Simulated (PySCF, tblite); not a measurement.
**BrH₉SSi₄: geometry, infrared bands and NMR shifts**

Aim: predict the infrared bands and NMR shifts of BrH₉SSi₄ (`[SiH3][SiH]([SiH3])S[SiH2]Br`).

Computed with tblite 0.8.0 and PySCF 2.14.0, with density-fitted response routines of our own, on a single molecule in the gas phase. Atoms count from 0, in the outputs and in this text.

**1. The molecule as given**

15 atoms, charge 0, multiplicity 1; geometry from: force field or distance geometry start.

Bonds of the start (Å): Si0–Si1 2.22, Si1–Si2 2.22, Si1–S3 2.12, S3–Si4 2.15, Si4–Br5 2.24, Si0–H6 1.49, Si0–H7 1.46, Si0–H8 1.48, Si1–H9 1.47, Si2–H10 1.45, Si2–H11 1.48, Si2–H12 1.49, Si4–H13 1.49, Si4–H14 1.46.

**2. Geometry optimisation with GFN2-xTB**

What the job is given:

```
{"job": {"kind": "relax", "xc": "GFN2-xTB", "basis": "xTB"}, "charge": 0, "multiplicity": 1}
Si    -2.112500    -0.674600     0.660900
Si    -0.663200    -0.213700    -0.962000
Si    -0.075400     1.913700    -0.734200
S      0.989500    -1.547800    -1.016900
Si     2.404800    -1.249200     0.567500
Br     2.522000     0.889700     1.234100
H     -3.466600    -0.491500     0.056400
H     -2.055600    -2.056900     1.118300
H     -2.039500     0.285100     1.787800
H     -1.378900    -0.385000    -2.237200
H      1.281100     2.192800    -1.154300
H     -0.369700     2.425200     0.625000
H     -0.975900     2.681200    -1.636400
H      3.738100    -1.579600    -0.007600
H      2.197500    -2.181400     1.676600
```

Run with:

```sh
$ OMP_NUM_THREADS=1 python probes_run.py task.json out
```

One launch serves the whole session: the jobs run in the order shown.

The log of the run:

```text
step      E/eV     max force
  0    -514.25120    2.023
  1    -514.38993    1.065
  2    -514.48970    0.531
  3    -514.52574    0.506
  4    -514.59066    0.491
  5    -514.62554    0.634
  6    -514.66170    0.610
  7    -514.69308    0.410
  8    -514.71650    0.363
  9    -514.73173    0.254
 10    -514.74362    0.310
 11    -514.75076    0.227
 12    -514.75556    0.156
 13    -514.76009    0.153
 14    -514.76439    0.193
 15    -514.76875    0.174
 16    -514.77234    0.167
 17    -514.77438    0.101
 18    -514.77532    0.091
 19    -514.77597    0.094
 20    -514.77691    0.089
 21    -514.77865    0.124
 22    -514.78169    0.165
 23    -514.78596    0.196
 24    -514.79010    0.222
 25    -514.79300    0.190
 26    -514.79506    0.144
 27    -514.79719    0.137
 28    -514.79990    0.152
 29    -514.80324    0.174
 30    -514.80708    0.214
 31    -514.81082    0.206
 32    -514.81338    0.143
 33    -514.81468    0.072
 34    -514.81546    0.064
 35    -514.81632    0.087
 36    -514.81777    0.148
 37    -514.82007    0.191
 38    -514.82266    0.162
 39    -514.82441    0.074
 40    -514.82534    0.055
 41    -514.82599    0.065
 42    -514.82692    0.101
 43    -514.82849    0.119
 44    -514.83050    0.098
 45    -514.83221    0.073
 46    -514.83340    0.079
 47    -514.83431    0.089
 48    -514.83511    0.074
 49    -514.83631    0.089
 50    -514.83850    0.129
 51    -514.84211    0.185
 52    -514.84665    0.214
 53    -514.85089    0.160
 54    -514.85320    0.074
 55    -514.85389    0.059
 56    -514.85442    0.059
 57    -514.85625    0.069
 58    -514.85756    0.091
 59    -514.85859    0.071
 60    -514.85897    0.043
 61    -514.85924    0.038
 62    -514.85958    0.060
 63    -514.86016    0.085
 64    -514.86093    0.089
 65    -514.86162    0.083
 66    -514.86202    0.055
 67    -514.86221    0.029
 68    -514.86238    0.032
 69    -514.86259    0.043
 70    -514.86287    0.058
 71    -514.86325    0.062
 72    -514.86374    0.052
 73    -514.86421    0.042
 74    -514.86450    0.031
 75    -514.86464    0.029
 76    -514.86474    0.030
 77    -514.86490    0.036
 78    -514.86520    0.052
 79    -514.86565    0.059
 80    -514.86610    0.044
 81    -514.86636    0.030
 82    -514.86648    0.025
 83    -514.86658    0.026
 84    -514.86678    0.037
 85    -514.86711    0.048
 86    -514.86755    0.045
 87    -514.86784    0.031
 88    -514.86797    0.021
 89    -514.86804    0.026
 90    -514.86816    0.032
 91    -514.86837    0.043
 92    -514.86862    0.042
 93    -514.86880    0.025
 94    -514.86889    0.020
 95    -514.86893    0.021
 96    -514.86899    0.022
 97    -514.86909    0.025
 98    -514.86920    0.028
 99    -514.86929    0.020
100    -514.86932    0.010
```

Step by step: (not every step is listed)

```csv
step,energy from step 0 (eV),largest force (eV/Å)
0,0.0000,2.0235
1,-0.1387,1.0648
2,-0.2385,0.5307
3,-0.2745,0.5055
4,-0.3395,0.4913
5,-0.3743,0.6343
6,-0.4105,0.6103
7,-0.4419,0.4102
8,-0.4653,0.3628
16,-0.5211,0.1671
24,-0.5389,0.2222
32,-0.5622,0.1433
40,-0.5741,0.0552
48,-0.5839,0.0737
56,-0.6032,0.0590
64,-0.6097,0.0890
72,-0.6125,0.0524
80,-0.6149,0.0443
88,-0.6168,0.0210
95,-0.6177,0.0208
96,-0.6178,0.0217
97,-0.6179,0.0249
98,-0.6180,0.0281
99,-0.6181,0.0201
100,-0.6181,0.0096
```

Distances of close pairs at the start and the end, largest changes first:

```csv
bond,before (Å),after (Å),change (Å)
Si1–Si2,2.219,2.337,+0.118
Si0–Si1,2.224,2.332,+0.108
Si1–S3,2.125,2.229,+0.104
Si4–H13,1.489,1.445,-0.044
S3–Si4,2.145,2.113,-0.032
Si0–H6,1.494,1.463,-0.031
Si2–H12,1.488,1.467,-0.021
Si2–H11,1.482,1.462,-0.020
```

The next job starts from the end point, and lists it.

**3. Vibrational analysis with GFN2-xTB**

What the job is given:

```
{"job": {"kind": "ir", "xc": "GFN2-xTB", "basis": "xTB"}, "charge": 0, "multiplicity": 1}
Si    -1.862674    -0.864813     0.818918
Si    -0.675469     0.009121    -0.988200
Si    -0.077036     2.266182    -1.075766
S      1.181801    -1.195659    -1.248424
Si     2.109177    -1.405823     0.638986
Br     2.045149     0.503324     1.787027
H     -3.291597    -0.641848     0.600140
H     -1.666564    -2.303709     1.035890
H     -1.478838    -0.190961     2.061655
H     -1.265639    -0.445061    -2.255193
H      1.247309     2.508254    -1.649118
H     -0.116636     2.845595     0.265911
H     -1.065407     2.956936    -1.910613
H      3.507772    -1.687634     0.406936
H      1.404237    -2.345913     1.489941
```

The log of the run:

```text
mode    cm-1     km/mol
  1      -8.6      0.28
  2      17.6      4.38
  3      58.5      0.54
  4      61.0      2.88
  5      73.5      2.80
  6      82.3      3.74
  7     106.5      4.07
  8     119.5     10.92
  9     174.8      5.38
 10     326.0     32.83
 11     387.1      3.17
 12     401.5      2.69
 13     416.1     59.24
 14     422.2     23.11
 15     459.5     42.20
 16     467.2     17.24
 17     476.1     49.72
 18     489.0     12.79
 19     537.9     95.77
 20     565.2    356.77
 21     597.3      8.11
 22     667.7    142.26
 23     725.1    347.18
 24     746.3    344.92
 25     755.5    701.62
 26     780.6     72.80
 27     787.3     94.57
 28     793.9    179.49
 29     798.4    232.23
 30     816.1    194.84
 31    2177.7    149.58
 32    2211.7    152.05
 33    2227.1    311.57
 34    2245.6    137.43
 35    2256.7     41.72
 36    2262.5    533.01
 37    2273.4    288.27
 38    2354.9    191.48
 39    2411.2    181.17
```

The strongest bands and the atoms that carry them (share of the mass-weighted mode):

```csv
cm⁻¹,km/mol,atoms
565,356.8,"H9 72 %, Si1 12 %"
725,347.2,"H14 38 %, H13 29 %, H9 20 %"
746,344.9,"H14 20 %, H13 20 %, H7 11 %, H8 10 %"
756,701.6,"H13 25 %, H14 25 %, H10 12 %, H11 12 %"
798,232.2,"H10 28 %, H12 20 %, H8 19 %, H6 19 %"
2227,311.6,H12 93 %
2262,533.0,"H6 68 %, H10 27 %"
2273,288.3,H11 92 %
```

**4. Nuclear shieldings: PBE0/pcSseg-1**

Same as in step 3 but for these lines:

```diff
@@ -1,2 +1,2 @@
-{"job": {"kind": "ir", "xc": "GFN2-xTB", "basis": "xTB"}, "charge": 0, "multiplicity": 1}
+{"job": {"kind": "nmr", "xc": "PBE0", "basis": "pcSseg-1"}, "charge": 0, "multiplicity": 1}
 Si    -1.862674    -0.864813     0.818918
```

Level: GIAO PBE0/pcSseg-1 NMR shielding, non-relativistic, gas phase.

The log of the run:

```text
coarse grid: 61544 points
cycle   1  E = -4134.5102223141  dE = -1.105e+00  |g| = 7.359e-01  |ddm| = 3.653e+00
cycle   2  E = -4134.5043935149  dE =  5.829e-03  |g| = 4.691e-01  |ddm| = 9.564e-01
cycle   3  E = -4134.5403841908  dE = -3.599e-02  |g| = 1.630e-01  |ddm| = 7.803e-01
cycle   4  E = -4134.5480902872  dE = -7.706e-03  |g| = 2.540e-02  |ddm| = 2.672e-01
cycle   5  E = -4134.5482107092  dE = -1.204e-04  |g| = 3.832e-03  |ddm| = 3.981e-02
cycle   6  E = -4134.5482150008  dE = -4.292e-06  |g| = 1.402e-03  |ddm| = 7.953e-03
final grid: 120872 points
cycle   7  E = -4134.5482180170  dE =  1.576e-07  |g| = 1.616e-03  |ddm| = 4.148e-03
cycle   8  E = -4134.5482176532  dE =  3.638e-07  |g| = 1.987e-03  |ddm| = 4.907e-03
cycle   9  E = -4134.5482187908  dE = -1.138e-06  |g| = 1.020e-04  |ddm| = 2.727e-03
cycle  10  E = -4134.5482187931  dE = -2.385e-09  |g| = 9.424e-06  |ddm| = 1.298e-04
cycle  11  E = -4134.5482187932  dE = -3.092e-11  |g| = 3.815e-06  |ddm| = 1.979e-05
converged SCF energy = -4134.5482187932

GIAO shielding tensors (ppm)
atom      isotropic    diamagn.    paramagn.     s11        s22        s33       span
  0 Si     457.186     880.556    -423.370    426.350    466.221    478.987     52.637
  1 Si     401.743     880.674    -478.931    333.762    416.199    455.268    121.507
  2 Si     445.841     880.090    -434.248    412.812    449.998    474.715     61.903
  3 S      725.074    1060.675    -335.601    634.870    710.967    829.383    194.512
  4 Si     353.794     878.590    -524.796    283.403    383.830    394.149    110.745
  5 Br    2594.255    3127.733    -533.478   2335.706   2612.654   2834.405    498.699
  6 H       28.056      29.096      -1.040     24.277     25.217     34.674     10.397
  7 H       27.789      29.529      -1.740     23.999     26.469     32.898      8.898
  8 H       27.764      29.899      -2.135     23.608     28.103     31.582      7.974
  9 H       26.625      29.930      -3.305     22.588     24.579     32.709     10.120
 10 H       27.893      29.189      -1.296     24.240     26.851     32.588      8.348
 11 H       27.884      29.614      -1.729     24.246     27.668     31.740      7.495
 12 H       27.888      28.880      -0.992     23.973     25.136     34.554     10.580
 13 H       25.954      27.506      -1.552     20.492     24.217     33.153     12.661
 14 H       25.783      28.996      -3.212     21.313     24.096     31.941     10.628
```

Wall time 97 s (1 thread of Arm Neoverse N1, shared host); peak memory 1.1 GiB.

Shifts follow as δ = σ(reference) − σ, with reference shieldings (ppm) from runs at the same level and on the same kind of geometry: 1H TMS 31.72, 29Si TMS 349.2, 33S CS2 504, 79Br HBr 2622. The references are single molecules in the gas phase. Atoms listed in one row are averaged.

```csv
atoms,environment,σ (ppm),δ (ppm)
"H13, H14","hydrogen on a silicon bonded to Br, S",25.87,5.85
H9,"hydrogen on a silicon bonded to S, 2 Si",26.63,5.09
"H6, H7, H8, H10, H11, H12",hydrogen on a silicon bonded to Si,27.88,3.84
Si4,"silicon bonded to Br, S, 2 H",353.8,-4.6
Si1,"silicon bonded to S, 2 Si, H",401.7,-52.6
"Si0, Si2","silicon bonded to Si, 3 H",451.5,-102.4
S3,sulfur bonded to 2 Si,725,-221
Br5,bromine bonded to Si,2594,28
```

Charges from the same density, by scheme (e):

```csv
atoms,Mulliken,IAO,Hirshfeld,ESP fit
"Si0, Si2",0.25,0.31,0.21,0.21
Si1,0.02,0.24,0.17,0.13
S3,-0.50,-0.41,-0.18,-0.30
Si4,0.65,0.64,0.30,0.20
Br5,-0.36,-0.27,-0.09,-0.16
```

Mayer bond orders: Si0–Si1 0.86, Si1–Si2 0.84, Si1–S3 0.84, S3–Si4 1.04, Si4–Br5 0.89.

Orbitals, density, ELF and potential are computed afterwards from the orbital file.

Frontier orbitals at PBE0/pcSseg-1, with the share of their density that lies nearest to each atom:

```csv
orbital,energy (eV),lies on
HOMO,-7.33,"S3 65 %; Si1, Si2 about 6 % each"
LUMO,-1.37,Si1 31 %; S3 14 %; H9 8 %
```

ELF in a plane through or near 7 of the atoms.

Ten even steps from ' ' (0.00) to '@' (1.00):
```
                                                        
                                                        
                                                        
                                    ..                  
          ==%%%%++              --%%@@@@++              
        ==@@@@@@@@::            ##@@@@@@@@--            
        ::##@@@@%%--::::        **@@@@@@##::            
          ::==--::::::--..      --==::..--++**++::      
        ..**%%**..::..--..  ..==##..##**==@@@@@@%%      
        ##@@@@@@@@==::..  ..--##@@%%::::@@@@@@@@@@      
        %%@@@@@@@@--      --====##%%**--**@@@@@@++      
        ::%%@@@@==    ..==##@@%%**==::    ..--::        
                  ==**==....==%%++..                    
                **@@@@%%::==::==--..                    
              ::@@@@@@@@::..**@@@@**..                  
                ++@@%%**--##@@@@@@@@++                  
                  ....  ..++@@@@@@@@--                  
                          ..##%%**::                    
                                                        
                                                        
```
The map spans 12.5 Å across and 11.9 Å up, centred on the molecule. Atoms in the plane (x, y in Å): Si0 (-0.2, -2.2), Si2 (2.3, 1.0), Si4 (-2.3, 1.2), H6 (0.6, -3.3), H10 (2.2, 2.4), H12 (3.6, 0.5), H14 (-3.1, 0.1).

log10 of the density (e/Å³) in the same plane.

Ten even steps from ' ' (-4.0) to '@' (1.9):
```
                                                        
                                                        
              ..                    ..                  
        ....::::::::....      ....::::::::..            
      ..::----==----::::::::..::----==----::....        
      ::--==++++++======----::--==++**++==--::::..      
      ::--==++****++++++====----==++****++==--::::..    
      ::--==++**####**++====--==++++****++++==----..    
    ..::--==++**####++++======++++**@@%%******++--::..  
    ..::--++**##**++++======++++**************++--::..  
    ..::--==++**++========++++++++++++++++++====--..    
      ..::--======----==++++**++++++==--------::::..    
        ..::::::--==++++******++++==--::::......        
          ....::==++****##@@##++++==--::..              
            ..::==++************++==--::..              
            ..::--====++++++****++==--..                
              ..::::------==++++==--::..                
                ......::::--------::..                  
                        ............                    
                                                        
```
The map spans 12.5 Å across and 11.9 Å up, centred on the molecule. Atoms in the plane (x, y in Å): Si0 (-0.2, -2.2), Si2 (2.3, 1.0), Si4 (-2.3, 1.2), H6 (0.6, -3.3), H10 (2.2, 2.4), H12 (3.6, 0.5), H14 (-3.1, 0.1).

On the surface of density 0.002 e/bohr³ the electrostatic potential runs from -0.77 V near S3 to 1.48 V near Si1.

**5. Summary of results**

| quantity | value |
| --- | --- |
| strongest single infrared mode (GFN2-xTB) | 756 cm⁻¹, 702 km/mol |
| zero-point energy (GFN2-xTB) | 47.9 kcal/mol |
| 1H shifts against TMS (PBE0/pcSseg-1, means over atoms taken as alike) | 5.85, 5.09, 3.84 ppm |
| 29Si shifts against TMS (PBE0/pcSseg-1, means over atoms taken as alike) | -4.6, -52.6, -102.4 ppm |
| 33S shifts against CS2 (PBE0/pcSseg-1) | -221 ppm |
| 79Br shifts against HBr (PBE0/pcSseg-1) | 28 ppm |
| surface potential, least and greatest | -0.77 V and 1.48 V |

Over 100 steps the energy fell by 0.618 eV; of the close pairs, Si1–Si2 changed most, 2.219 to 2.337 Å. The lowest mode is slightly imaginary (9i cm⁻¹), a soft motion within the noise of the Hessian, so the minimum is not strictly shown. The strongest single mode, at 756 cm⁻¹, is carried by H13, H14, H10, H11. GFN2-xTB is a fitted tight-binding method: band positions and strengths are rough. Its intensities can rank the bands wrongly. At PBE0/pcSseg-1: The widest tensor belongs to Br5: span 499 ppm, with a paramagnetic part of -533 ppm. By nearest atom (PBE0/pcSseg-1), the HOMO sits on S3 65 %; Si1, Si2 about 6 % each and the LUMO on Si1 31 %; S3 14 %. Spin-orbit coupling is left out, which matters for shieldings and couplings at and beside the heavy atoms.
